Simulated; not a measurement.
# SiSn2: a trial structure relaxed, part 2 of 3

Aim: relax SiSn2 from this start, marcasite type (Pnnm, No. 58), and see where it ends.

DFT PBE, scalar-relativistic, plane waves, PAW. The steps go on from the part before.

## 3. A loose first relaxation

input.yaml: that of step 2 with these lines changed.

```diff
@@ -15,3 +15,3 @@
 kpoints:
-  mp_grid: { grid: [4, 4, 6] }
+  mp_grid: { grid: [4, 4, 4] }
 hamiltonian:
@@ -25 +25,6 @@
   eigenvalues: true
+relax:
+  adjacent_minimum: "off"
+  f_tol: 0.04
+  max_steps: 70
+  cell: { stress_tol: 0.4 }
```

On the command line:

```sh
> dft run input.yaml --threads 1 --pin off --max-ram 2560MiB --backend cpu --events-out ev --progress --plain --runs-dir out
```

The program printed:

```text
Warning: RAYON_NUM_THREADS=1 ignored (pool sized by the plan → 1); use --threads N
Engine: dft, x86_64-unknown-linux-gnu
Pseudopotentials: kind: paw
Pseudopotential: Si, paw, valence charge 4, recommended cutoff 420 eV (normal), Si.paw
Pseudopotential: Sn, paw, valence charge 14, recommended cutoff 420 eV (normal), Sn.paw
Functional definition: PBE
  parameter kappa = 0.804
  parameter beta = 0.06672455060314922
  exchange = pbe_x(kappa = kappa, mu = beta*pi^2/3)
  correlation = pbe_c(beta = beta)
Crystal: 6 atoms, lattice volume = 121.109 Å³
Basis set: ecut = 420 eV, 2397 PW (Γ), exchange–correlation on 72×90×54 points (8 copies of the dense FFT grid, shifted against one another)
Bands: 39, of which v1, the nominal top of the filled ones, is band 32 counted from 1 (31 counted from 0)
Symmetry: 8 space group operations
Space group: Pnnm (ITA 58), of the structure as read, at distance tolerance 4.9e-5 Å
k-points: 27 of 64
Non-local potential: Si, projectors of the file, l = 0: 2, l = 1: 2, l = 2: 2
Non-local potential: Sn, projectors of the file, l = 0: 2, l = 1: 2, l = 2: 2, l = 3: 2
PAW form: soft (Blöchl's): semilocal exchange-correlation on the pseudo side does not see the compensation charge
PAW one-centre angular grid: Si, 110 points (default); XC on 64 Gauss nodes
PAW one-centre angular grid: Sn, 590 points (default); XC on 64 Gauss nodes
Initial density: superposition of atomic densities (neutral atoms: chi_scale 0, normalization atom), corrected by the library's trained network
Initial wavefunctions: pseudopotential atomic-orbital guess
Functional: x = pbe(κ = 0.804, μ = 0.2195149727645171), c = pbe(β = 0.06672455060314922)
SCF iter   1: F=—  HF=-25364.060156 eV  |F-HF|=—  |Δ(HF+E_count)|=         —  Δρ=2.65e-3  dr2=1.28e-2  ethr=1.77e-3  ⟨swp⟩=7.4  Hψ=4742  notcnv=0
preconditioner: auto → Resta (q_TF=auto, 2.453 Å⁻¹)  ε∞=3.2  [insulator: Δε(μ)=0.164 eV  Ē_g=18.311 eV  σ=0.100 eV  W_gap=0.69  n_scr=32 (ndim 8)  ℏωp=27.0 eV  f_vac=0.000  D(μ)=2.74/eV (n_scr^D=14)  ε∞_Penn≈3.2]
SCF iter   2: F=—  HF=-25364.058974 eV  |F-HF|=—  |Δ(HF+E_count)|=   1.18e-3  Δρ=1.49e-3  dr2=3.04e-3  ethr=2.00e-5  ⟨swp⟩=2.9  Hψ=2208  notcnv=0
SCF iter   3: F=—  HF=-25364.058615 eV  |F-HF|=—  |Δ(HF+E_count)|=   3.59e-4  Δρ=2.41e-4  dr2=8.65e-5  ethr=4.75e-6  ⟨swp⟩=2.1  Hψ=1325  notcnv=0
SCF iter   4: F=—  HF=-25364.058621 eV  |F-HF|=—  |Δ(HF+E_count)|=   6.07e-6  Δρ=6.38e-5  dr2=4.71e-6  ethr=1.35e-7  ⟨swp⟩=2.0  Hψ=1863  notcnv=0
SCF iter   5: F=—  HF=-25364.058622 eV  |F-HF|=—  |Δ(HF+E_count)|=   1.39e-6  Δρ=2.12e-5  dr2=4.44e-7  ethr=7.36e-9  ⟨swp⟩=2.0  Hψ=1856  notcnv=0
SCF iter   6: F=-25364.058623 eV  HF=-25364.058623 eV  |F-HF|=2.29e-9  |Δ(HF+E_count)|=   2.13e-7  Δρ=3.47e-6  dr2=1.22e-8  ethr=1.56e-10  ⟨swp⟩=10.3  Hψ=4843  notcnv=0
SCF 1 converged in 6 iterations: F = -25364.058623 eV  dr2 = 1.22e-8
relax step   1: F+E_penalty+E_count = -25364.05862270 eV  Δ(F+E_penalty+E_count) = +0.000e0 eV  max|allowed force component| = 1.759e0 eV/Å  Δτ_max = 0.0000 Å  P = +28.058 GPa  Ω = 121.109 Å³  (6 SCF iters, dr2 threshold 1.00e-7 eV, accepted)
Crystal: 6 atoms, lattice volume = 136.319 Å³
Basis set: ecut = 420 eV, 2657 PW (Γ), exchange–correlation on 72×90×54 points (8 copies of the dense FFT grid, shifted against one another)
Initial density: handed on by an earlier stage of this run
Initial wavefunctions: those handed on with the density
iter 1 solved again at ethr=7.60e-5 eV; its pass at ethr=3.10e-3 eV (dr2=4.87e-2 eV) is discarded
SCF iter   1: F=—  HF=-25366.318951 eV  |F-HF|=—  |Δ(HF+E_count)|=         —  Δρ=6.15e-3  dr2=4.97e-2  ethr=7.60e-5  ⟨swp⟩=1.0  Hψ=6651  notcnv=0
preconditioner: auto → Kerker (q_TF=auto, 2.405 Å⁻¹)  [metal: Δε(μ)=0.053 eV  Ē_g=17.941 eV  σ=0.100 eV  W_gap=0.28  n_scr=34 (ndim 8)  ℏωp=25.4 eV  f_vac=0.000  D(μ)=3.33/eV (n_scr^D=20)]
SCF iter   2: F=—  HF=-25366.311819 eV  |F-HF|=—  |Δ(HF+E_count)|=   7.13e-3  Δρ=3.56e-3  dr2=1.83e-2  ethr=7.60e-5  ⟨swp⟩=1.8  Hψ=1638  notcnv=0
SCF iter   3: F=—  HF=-25366.310818 eV  |F-HF|=—  |Δ(HF+E_count)|=   1.00e-3  Δρ=7.47e-4  dr2=1.10e-3  ethr=2.86e-5  ⟨swp⟩=2.0  Hψ=1287  notcnv=0
SCF iter   4: F=—  HF=-25366.311019 eV  |F-HF|=—  |Δ(HF+E_count)|=   2.01e-4  Δρ=2.53e-4  dr2=1.46e-4  ethr=1.72e-6  ⟨swp⟩=2.2  Hψ=1348  notcnv=0
SCF iter   5: F=—  HF=-25366.311058 eV  |F-HF|=—  |Δ(HF+E_count)|=   3.97e-5  Δρ=7.07e-5  dr2=9.88e-6  ethr=2.28e-7  ⟨swp⟩=2.3  Hψ=1567  notcnv=0
SCF iter   6: F=-25366.311060 eV  HF=-25366.311060 eV  |F-HF|=6.83e-8  |Δ(HF+E_count)|=   1.92e-6  Δρ=1.33e-5  dr2=3.98e-7  ethr=9.37e-10  ⟨swp⟩=6.4  Hψ=5415  notcnv=0
SCF 2 converged in 6 iterations: F = -25366.311060 eV  dr2 = 3.98e-7
relax step   2: F+E_penalty+E_count = -25366.31106041 eV  Δ(F+E_penalty+E_count) = -2.252e0 eV  max|allowed force component| = 3.197e-1 eV/Å  Δτ_max = 0.0823 Å  P = +11.558 GPa  Ω = 136.319 Å³  energy of the carried Pulay correction = -5.378e-3 eV  (6 SCF iters, dr2 threshold 6.00e-7 eV, accepted)
Crystal: 6 atoms, lattice volume = 150.233 Å³
Basis set: ecut = 420 eV, 2929 PW (Γ), exchange–correlation on 72×90×54 points (8 copies of the dense FFT grid, shifted against one another)
iter 1 solved again at ethr=5.61e-5 eV; its pass at ethr=3.10e-3 eV (dr2=3.59e-2 eV) is discarded
SCF iter   1: F=—  HF=-25366.953891 eV  |F-HF|=—  |Δ(HF+E_count)|=         —  Δρ=3.51e-3  dr2=3.70e-2  ethr=5.61e-5  ⟨swp⟩=1.0  Hψ=6361  notcnv=0
preconditioner: auto → Kerker (q_TF=auto, 2.367 Å⁻¹)  [metal: Δε(μ)=0.039 eV  Ē_g=17.603 eV  σ=0.100 eV  W_gap=0.21  n_scr=34 (ndim 8)  ℏωp=24.2 eV  f_vac=0.000  D(μ)=3.93/eV (n_scr^D=28)]
SCF iter   2: F=—  HF=-25366.947346 eV  |F-HF|=—  |Δ(HF+E_count)|=   6.54e-3  Δρ=2.20e-3  dr2=1.40e-2  ethr=5.61e-5  ⟨swp⟩=1.4  Hψ=1070  notcnv=0
SCF iter   3: F=—  HF=-25366.944995 eV  |F-HF|=—  |Δ(HF+E_count)|=   2.35e-3  Δρ=4.72e-4  dr2=5.06e-4  ethr=2.19e-5  ⟨swp⟩=2.0  Hψ=1329  notcnv=0
SCF iter   4: F=—  HF=-25366.945127 eV  |F-HF|=—  |Δ(HF+E_count)|=   1.32e-4  Δρ=1.80e-4  dr2=9.84e-5  ethr=7.90e-7  ⟨swp⟩=2.8  Hψ=1865  notcnv=0
SCF iter   5: F=—  HF=-25366.945140 eV  |F-HF|=—  |Δ(HF+E_count)|=   1.31e-5  Δρ=5.48e-5  dr2=7.64e-6  ethr=1.54e-7  ⟨swp⟩=2.9  Hψ=1953  notcnv=0
SCF iter   6: F=-25366.945143 eV  HF=-25366.945143 eV  |F-HF|=1.52e-7  |Δ(HF+E_count)|=   2.46e-6  Δρ=1.50e-5  dr2=5.27e-7  ethr=9.37e-10  ⟨swp⟩=5.9  Hψ=5331  notcnv=0
SCF 3 converged in 6 iterations: F = -25366.945143 eV  dr2 = 5.27e-7
relax step   3: F+E_penalty+E_count = -25366.94514299 eV  Δ(F+E_penalty+E_count) = -6.341e-1 eV  max|allowed force component| = 1.680e-1 eV/Å  Δτ_max = 0.0167 Å  P = +3.442 GPa  Ω = 150.233 Å³  energy of the carried Pulay correction = -9.774e-3 eV  (6 SCF iters, dr2 threshold 6.00e-7 eV, accepted)
Crystal: 6 atoms, lattice volume = 160.634 Å³
Basis set: ecut = 420 eV, 3171 PW (Γ), exchange–correlation on 72×90×54 points (8 copies of the dense FFT grid, shifted against one another)
iter 1 solved again at ethr=2.83e-5 eV; its pass at ethr=3.10e-3 eV (dr2=1.81e-2 eV) is discarded
SCF iter   1: F=—  HF=-25367.039846 eV  |F-HF|=—  |Δ(HF+E_count)|=         —  Δρ=3.28e-3  dr2=1.84e-2  ethr=2.83e-5  ⟨swp⟩=1.5  Hψ=6611  notcnv=0
preconditioner: auto → Kerker (q_TF=auto, 2.340 Å⁻¹)  [metal: Δε(μ)=0.016 eV  Ē_g=17.378 eV  σ=0.100 eV  W_gap=0.09  n_scr=38 (ndim 8)  ℏωp=23.4 eV  f_vac=0.000  D(μ)=3.71/eV (n_scr^D=20)]
SCF iter   2: F=—  HF=-25367.037945 eV  |F-HF|=—  |Δ(HF+E_count)|=   1.90e-3  Δρ=1.98e-3  dr2=7.45e-3  ethr=2.83e-5  ⟨swp⟩=1.0  Hψ=1053  notcnv=0
SCF iter   3: F=—  HF=-25367.037603 eV  |F-HF|=—  |Δ(HF+E_count)|=   3.41e-4  Δρ=3.78e-4  dr2=3.93e-4  ethr=1.16e-5  ⟨swp⟩=2.0  Hψ=1293  notcnv=0
SCF iter   4: F=—  HF=-25367.037699 eV  |F-HF|=—  |Δ(HF+E_count)|=   9.60e-5  Δρ=1.49e-4  dr2=7.12e-5  ethr=6.14e-7  ⟨swp⟩=2.4  Hψ=1404  notcnv=0
SCF iter   5: F=—  HF=-25367.037718 eV  |F-HF|=—  |Δ(HF+E_count)|=   1.91e-5  Δρ=5.04e-5  dr2=6.68e-6  ethr=1.11e-7  ⟨swp⟩=2.8  Hψ=1810  notcnv=0
SCF iter   6: F=-25367.037722 eV  HF=-25367.037722 eV  |F-HF|=1.78e-7  |Δ(HF+E_count)|=   3.28e-6  Δρ=1.20e-5  dr2=4.11e-7  ethr=9.37e-10  ⟨swp⟩=5.4  Hψ=5136  notcnv=0
SCF 4 converged in 6 iterations: F = -25367.037722 eV  dr2 = 4.11e-7
relax step   4: F+E_penalty+E_count = -25367.03772190 eV  Δ(F+E_penalty+E_count) = -9.258e-2 eV  max|allowed force component| = 7.858e-2 eV/Å  Δτ_max = 0.0647 Å  P = -0.346 GPa  Ω = 160.634 Å³  energy of the carried Pulay correction = -1.278e-2 eV  (6 SCF iters, dr2 threshold 6.00e-7 eV, accepted)
Crystal: 6 atoms, lattice volume = 158.551 Å³
Basis set: ecut = 420 eV, 3085 PW (Γ), exchange–correlation on 72×90×54 points (8 copies of the dense FFT grid, shifted against one another)
iter 1 solved again at ethr=8.49e-6 eV; its pass at ethr=3.10e-3 eV (dr2=5.44e-3 eV) is discarded
SCF iter   1: F=—  HF=-25367.054166 eV  |F-HF|=—  |Δ(HF+E_count)|=         —  Δρ=2.07e-3  dr2=5.57e-3  ethr=8.49e-6  ⟨swp⟩=2.0  Hψ=6849  notcnv=0
preconditioner: auto → Kerker (q_TF=auto, 2.345 Å⁻¹)  [metal: Δε(μ)=0.062 eV  Ē_g=17.394 eV  σ=0.100 eV  W_gap=0.34  n_scr=36 (ndim 8)  ℏωp=23.6 eV  f_vac=0.000  D(μ)=3.66/eV (n_scr^D=20)]
SCF iter   2: F=—  HF=-25367.053368 eV  |F-HF|=—  |Δ(HF+E_count)|=   7.98e-4  Δρ=1.24e-3  dr2=2.41e-3  ethr=8.49e-6  ⟨swp⟩=1.0  Hψ=1053  notcnv=0
SCF iter   3: F=—  HF=-25367.052869 eV  |F-HF|=—  |Δ(HF+E_count)|=   4.99e-4  Δρ=1.40e-4  dr2=4.48e-5  ethr=3.77e-6  ⟨swp⟩=2.0  Hψ=1372  notcnv=0
SCF iter   4: F=—  HF=-25367.052883 eV  |F-HF|=—  |Δ(HF+E_count)|=   1.48e-5  Δρ=6.55e-5  dr2=1.02e-5  ethr=7.00e-8  ⟨swp⟩=2.4  Hψ=1919  notcnv=0
SCF iter   5: F=—  HF=-25367.052885 eV  |F-HF|=—  |Δ(HF+E_count)|=   1.60e-6  Δρ=2.08e-5  dr2=1.57e-6  ethr=1.60e-8  ⟨swp⟩=2.4  Hψ=1928  notcnv=0
SCF iter   6: F=-25367.052885 eV  HF=-25367.052885 eV  |F-HF|=7.12e-8  |Δ(HF+E_count)|=   2.70e-7  Δρ=6.83e-6  dr2=1.11e-7  ethr=9.37e-10  ⟨swp⟩=7.4  Hψ=4848  notcnv=0
SCF 5 converged in 6 iterations: F = -25367.052885 eV  dr2 = 1.11e-7
relax step   5: F+E_penalty+E_count = -25367.05288540 eV  Δ(F+E_penalty+E_count) = -1.516e-2 eV  max|allowed force component| = 1.490e-1 eV/Å  Δτ_max = 0.0620 Å  P = -0.284 GPa  Ω = 158.551 Å³  energy of the carried Pulay correction = -1.220e-2 eV  (6 SCF iters, dr2 threshold 6.00e-7 eV, accepted)
Crystal: 6 atoms, lattice volume = 158.133 Å³
Basis set: ecut = 420 eV, 3089 PW (Γ), exchange–correlation on 72×90×54 points (8 copies of the dense FFT grid, shifted against one another)
iter 1 solved again at ethr=3.05e-6 eV; its pass at ethr=3.10e-3 eV (dr2=1.95e-3 eV) is discarded
SCF iter   1: F=—  HF=-25367.064319 eV  |F-HF|=—  |Δ(HF+E_count)|=         —  Δρ=1.21e-3  dr2=1.97e-3  ethr=3.05e-6  ⟨swp⟩=2.1  Hψ=6497  notcnv=0
preconditioner: auto → Kerker (q_TF=auto, 2.346 Å⁻¹)  [metal: Δε(μ)=0.063 eV  Ē_g=17.417 eV  σ=0.100 eV  W_gap=0.35  n_scr=36 (ndim 8)  ℏωp=23.6 eV  f_vac=0.000  D(μ)=2.90/eV (n_scr^D=16)]
SCF iter   2: F=—  HF=-25367.064117 eV  |F-HF|=—  |Δ(HF+E_count)|=   2.02e-4  Δρ=7.43e-4  dr2=8.97e-4  ethr=3.05e-6  ⟨swp⟩=1.0  Hψ=1053  notcnv=0
SCF iter   3: F=—  HF=-25367.063981 eV  |F-HF|=—  |Δ(HF+E_count)|=   1.36e-4  Δρ=1.03e-4  dr2=2.40e-5  ethr=1.40e-6  ⟨swp⟩=2.0  Hψ=1294  notcnv=0
SCF iter   4: F=—  HF=-25367.064010 eV  |F-HF|=—  |Δ(HF+E_count)|=   2.86e-5  Δρ=4.14e-5  dr2=4.81e-6  ethr=3.75e-8  ⟨swp⟩=2.8  Hψ=1917  notcnv=0
SCF iter   5: F=-25367.064011 eV  HF=-25367.064011 eV  |F-HF|=1.29e-7  |Δ(HF+E_count)|=   1.29e-6  Δρ=1.35e-5  dr2=5.60e-7  ethr=9.37e-10  ⟨swp⟩=5.2  Hψ=4949  notcnv=0
SCF 6 converged in 5 iterations: F = -25367.064011 eV  dr2 = 5.60e-7
relax step   6: F+E_penalty+E_count = -25367.06401144 eV  Δ(F+E_penalty+E_count) = -1.113e-2 eV  max|allowed force component| = 3.558e-2 eV/Å  Δτ_max = 0.0310 Å  P = +0.160 GPa  Ω = 158.133 Å³  energy of the carried Pulay correction = -1.208e-2 eV  (5 SCF iters, dr2 threshold 6.00e-7 eV, accepted)
Crystal: 6 atoms, lattice volume = 158.600 Å³
Basis set: ecut = 420 eV, 3105 PW (Γ), exchange–correlation on 72×90×54 points (8 copies of the dense FFT grid, shifted against one another)
iter 1 solved again at ethr=7.39e-7 eV; its pass at ethr=3.10e-3 eV (dr2=4.73e-4 eV) is discarded
SCF iter   1: F=—  HF=-25367.065730 eV  |F-HF|=—  |Δ(HF+E_count)|=         —  Δρ=5.30e-4  dr2=4.87e-4  ethr=7.39e-7  ⟨swp⟩=2.9  Hψ=6242  notcnv=0
preconditioner: auto → Kerker (q_TF=auto, 2.345 Å⁻¹)  [metal: Δε(μ)=0.050 eV  Ē_g=17.410 eV  σ=0.100 eV  W_gap=0.28  n_scr=36 (ndim 8)  ℏωp=23.6 eV  f_vac=0.000  D(μ)=3.30/eV (n_scr^D=20)]
SCF iter   2: F=—  HF=-25367.065678 eV  |F-HF|=—  |Δ(HF+E_count)|=   5.16e-5  Δρ=3.34e-4  dr2=1.97e-4  ethr=7.39e-7  ⟨swp⟩=1.0  Hψ=1053  notcnv=0
SCF iter   3: F=—  HF=-25367.065639 eV  |F-HF|=—  |Δ(HF+E_count)|=   3.91e-5  Δρ=3.35e-5  dr2=2.10e-6  ethr=3.08e-7  ⟨swp⟩=2.0  Hψ=1349  notcnv=0
SCF iter   4: F=-25367.065640 eV  HF=-25367.065640 eV  |F-HF|=3.70e-8  |Δ(HF+E_count)|=   5.43e-7  Δρ=1.12e-5  dr2=3.73e-7  ethr=9.32e-10  ⟨swp⟩=7.8  Hψ=5107  notcnv=0
SCF 7 converged in 4 iterations: F = -25367.065640 eV  dr2 = 3.73e-7
relax step   7: F+E_penalty+E_count = -25367.06563978 eV  Δ(F+E_penalty+E_count) = -1.628e-3 eV  max|allowed force component| = 1.001e-2 eV/Å  Δτ_max = 0.0033 Å  P = -0.027 GPa  Ω = 158.600 Å³  energy of the carried Pulay correction = -1.221e-2 eV  (4 SCF iters, dr2 threshold 5.96e-7 eV, accepted)
Basis set: ecut = 420 eV, 3105 PW (Γ), exchange–correlation on 72×96×60 points (8 copies of the dense FFT grid, shifted against one another)
Initial wavefunctions: pseudopotential atomic-orbital guess (no wavefunctions were taken with the density)
iter 1 solved again at ethr=8.74e-7 eV; its pass at ethr=3.10e-3 eV (dr2=5.60e-4 eV) is discarded
SCF iter   1: F=—  HF=-25367.086352 eV  |F-HF|=—  |Δ(HF+E_count)|=         —  Δρ=2.14e-4  dr2=1.22e-5  ethr=8.74e-7  ⟨swp⟩=3.0  Hψ=6830  notcnv=0
preconditioner: auto → Kerker (q_TF=auto, 2.345 Å⁻¹)  [metal: Δε(μ)=0.050 eV  Ē_g=17.407 eV  σ=0.100 eV  W_gap=0.27  n_scr=36 (ndim 8)  ℏωp=23.6 eV  f_vac=0.000  D(μ)=3.29/eV (n_scr^D=20)]
SCF iter   2: F=—  HF=-25367.086438 eV  |F-HF|=—  |Δ(HF+E_count)|=   8.55e-5  Δρ=1.18e-4  dr2=4.12e-6  ethr=1.90e-8  ⟨swp⟩=2.0  Hψ=1412  notcnv=0
SCF iter   3: F=—  HF=-25367.086463 eV  |F-HF|=—  |Δ(HF+E_count)|=   2.57e-5  Δρ=5.85e-6  dr2=3.12e-8  ethr=6.44e-9  ⟨swp⟩=3.0  Hψ=1932  notcnv=0
SCF iter   4: F=—  HF=-25367.086463 eV  |F-HF|=—  |Δ(HF+E_count)|=   3.87e-9  Δρ=2.60e-6  dr2=8.82e-9  ethr=6.00e-12  ⟨swp⟩=7.6  Hψ=5062  notcnv=0
SCF iter   5: F=-25367.086463 eV  HF=-25367.086463 eV  |F-HF|=5.09e-10  |Δ(HF+E_count)|=   4.89e-9  Δρ=6.51e-7  dr2=9.16e-10  ethr=6.00e-12  ⟨swp⟩=5.0  Hψ=3422  notcnv=0
SCF 8 converged in 5 iterations: F = -25367.086463 eV  dr2 = 9.16e-10
relax step   8: F+E_penalty+E_count = -25367.08646345 eV  Δ(F+E_penalty+E_count) = -2.082e-2 eV  max|allowed force component| = 9.456e-3 eV/Å  Δτ_max = 0.0000 Å  P = +0.099 GPa  Ω = 158.600 Å³  stress off target by 1.89e-1 GPa  SCF on the basis re-selected at this cell (its energy is not comparable with the rows above)  (5 SCF iters)
basis re-selected at this cell: Δ(F+E_penalty+E_count) = -2.082e-2 eV, ΔP = +0.126 GPa vs the last step (what re-selecting the basis moved, of the pressure what is left beyond the Pulay correction that the steps carried, after the strain that the cell walked since its last selection, with what the two solves' SCF thresholds leave and, on support functions, any second-order correction that the steps lacked; it is no measure of the basis error at this ecutwfc). The dense FFT grid was sized anew with the basis: this SCF ran on 36×48×30 points, the steps before it on 36×45×27, so part of this shift can come from that change (see relax.cell in the input reference). This SCF's stress stands 1.89e-1 GPa from its target on what of the cell is left free (relax.cell.stress_tol is 4.00e-1 GPa) and its largest allowed force component is 9.46e-3 eV/Å (relax.f_tol is 4.00e-2 eV/Å): within both
SCF converged after 5 iterations
Free energy (F): -25367.086463 eV
Harris-Foulkes:  -25367.086463 eV  (|F-HF|=5.09e-10)
Internal energy: -25367.070002 eV  (E = F + TS)
E sigma→0 (E₀):  -25367.078233 eV
Entropy (-TS):   -0.016461 eV (-2.744 meV/atom)
Fermi energy:    8.857133 eV
--- Per-component energies (eV) ---
  E_band       = -406.490661
  E_kinetic    = 822.389413
  E_local      = -4062.079108  (includes V_loc(G=0)·N_el)
  E_nonlocal   = -78.349214
  E_hartree    = 2404.660288
  E_xc         = -1639.420055
  E_vxc        = -475.787258  (∫ρ·V_xc dr)
  E_paw        = -17567.961296  (= ΣΔE_a)
  E_vpaw       = -1421.985056  (= ΣTr[D̂ρ^β])
  E_aug_tail   = 0.000012  (compensation charges beyond the density's cutoff)
  E_ewald      = -5246.310042
  E_smearing   = -0.016461  (= −TS)
  E_closure    = 0.000000  (closes the sum)
  Σ components = -25367.086463   (vs F -25367.086463, Δ=0.00e0)
--- Forces (eV/Å), atoms counted from 1 ---
  atom   1  Si     0.00000000    -0.00000000     0.00000000
  atom   2  Si     0.00000000     0.00000000     0.00000000
  atom   3  Sn     0.00553446    -0.00945571     0.00000000
  atom   4  Sn    -0.00553446     0.00945571     0.00000000
  atom   5  Sn     0.00553446     0.00945571     0.00000000
  atom   6  Sn    -0.00553446    -0.00945571     0.00000000
  max |Σ_I F_I| component: 5.20e-18 eV/Å
--- Stress (GPa, compression-positive) ---
       -0.003435       0.000000      -0.000000
        0.000000       0.188781       0.000000
       -0.000000       0.000000       0.110779
  P = ⅓ Tr σ = 0.0987 GPa (0.987 kbar)
--- Band table (eV; the first three rows and the last of 27) ---
  k-point 0: bands = ["-12.7367", "-12.7281", "-12.6908", "-12.6714", "-12.6690", "-12.6557", "-12.6438", "-12.6437", "-12.6374", "-12.6350", "-12.6345", "-12.6324", "-12.6210", "-12.6126", "-12.5873", "-12.5867", "-12.5744", "-12.5703", "-12.5479", "-12.5254", "-2.4089", "-0.2087", "1.0630", "2.6948", "2.8921", "5.4189", "6.0887", "6.1549", "6.3430", "6.6211", "7.9711", "9.3435", "9.9827", "10.1207", "10.2872", "11.3246", "11.4057", "11.6608", "12.3019"]
  k-point 1: bands = ["-12.7356", "-12.7344", "-12.6819", "-12.6669", "-12.6665", "-12.6570", "-12.6470", "-12.6428", "-12.6417", "-12.6408", "-12.6326", "-12.6286", "-12.6238", "-12.6090", "-12.5842", "-12.5828", "-12.5790", "-12.5737", "-12.5382", "-12.5241", "-1.8975", "0.3224", "1.5159", "1.7377", "2.9633", "4.1751", "5.4227", "6.0424", "6.5490", "6.9675", "7.8949", "8.2622", "8.3345", "9.7802", "10.4784", "10.9146", "11.7342", "12.1762", "12.5877"]
  k-point 2: bands = ["-12.7373", "-12.7373", "-12.6698", "-12.6698", "-12.6606", "-12.6606", "-12.6486", "-12.6486", "-12.6439", "-12.6439", "-12.6320", "-12.6320", "-12.6107", "-12.6107", "-12.5808", "-12.5808", "-12.5786", "-12.5786", "-12.5264", "-12.5264", "-0.4084", "-0.4084", "1.8750", "1.8750", "2.6433", "2.6433", "5.9837", "5.9837", "6.3793", "6.3793", "7.7711", "7.7711", "9.2411", "9.2411", "9.6815", "9.6815", "10.2097", "10.2097", "13.3230"]
  k-point 26: bands = ["-12.7222", "-12.7222", "-12.6723", "-12.6723", "-12.6615", "-12.6615", "-12.6608", "-12.6608", "-12.6334", "-12.6334", "-12.6299", "-12.6299", "-12.6120", "-12.6120", "-12.5825", "-12.5825", "-12.5785", "-12.5785", "-12.5359", "-12.5359", "0.5070", "0.5070", "1.3013", "1.3013", "1.9029", "1.9029", "4.6001", "4.6001", "7.1394", "7.1394", "7.8377", "7.8377", "9.2816", "9.2816", "10.0054", "10.0054", "13.4372", "13.4372", "13.6740"]
--- Relaxed structure (7 steps of the walk, 7 accepted, 1 SCFs on fresh bases) ---
  F+E_penalty+E_count = -25367.08646345 eV   max|allowed force component| = 9.456e-3 eV/Å   (the final SCF, on the basis selected at the relaxed cell)
  cell:  # Å, volume = 158.5997 Å³
    - [5.305634678757821, 0.0, 0.0]
    - [0.0, 7.1011281106879744, 0.0]
    - [0.0, 0.0, 4.209569642841666]
  atoms:
    - { symbol: Si, position: [4.420474560780311e-19, 4.673391404021448e-19, 0.0] }
    - { symbol: Si, position: [0.49999999999999994, 0.5, 0.49999999999999994] }
    - { symbol: Sn, position: [0.21465485053322028, 0.35984899469194104, 0.0] }
    - { symbol: Sn, position: [0.7853451494667796, 0.6401510053080589, 0.0] }
    - { symbol: Sn, position: [0.7146548505332201, 0.14015100530805896, 0.49999999999999994] }
    - { symbol: Sn, position: [0.2853451494667796, 0.8598489946919411, 0.49999999999999994] }
```

Wall time 34 s (1 thread of Intel Xeon 6975P-C (Granite Rapids), shared host); peak memory 0.49 GiB.

Step by step:

```csv
step,E - E(step 1) (eV/cell),largest force component (eV/Å),pressure (GPa),volume (Å³)
1,0.0000,1.7587,28.06,121.11
2,-2.2524,0.3197,11.56,136.32
3,-2.8865,0.1680,3.44,150.23
4,-2.9791,0.0786,-0.35,160.63
5,-2.9943,0.1490,-0.28,158.55
6,-3.0054,0.0356,0.16,158.13
7,-3.0070,0.0100,-0.03,158.60
8,-3.0278,0.0095,0.10,158.60
```

Step 1 is the start. Step 8 repeats the geometry before it on a plane-wave basis chosen anew for that cell, so its energy need not be comparable with the rows above.

|  | before | after | change |
| --- | --- | --- | --- |
| a (Å) | 5.069 | 5.306 | +4.7 % |
| b (Å) | 6.187 | 7.101 | +14.8 % |
| c (Å) | 3.862 | 4.210 | +9.0 % |
| volume (Å³/atom) | 20.18 | 26.43 | +31.0 % |
| shortest distance (Å) | 2.526 | 2.777 | +9.9 % |
| space group (0.01 Å) | Pnnm | Pnnm | same |

The run keeps the 8 symmetry operations of the start, so it could not have lowered the symmetry.

[end of part 2 of 3]
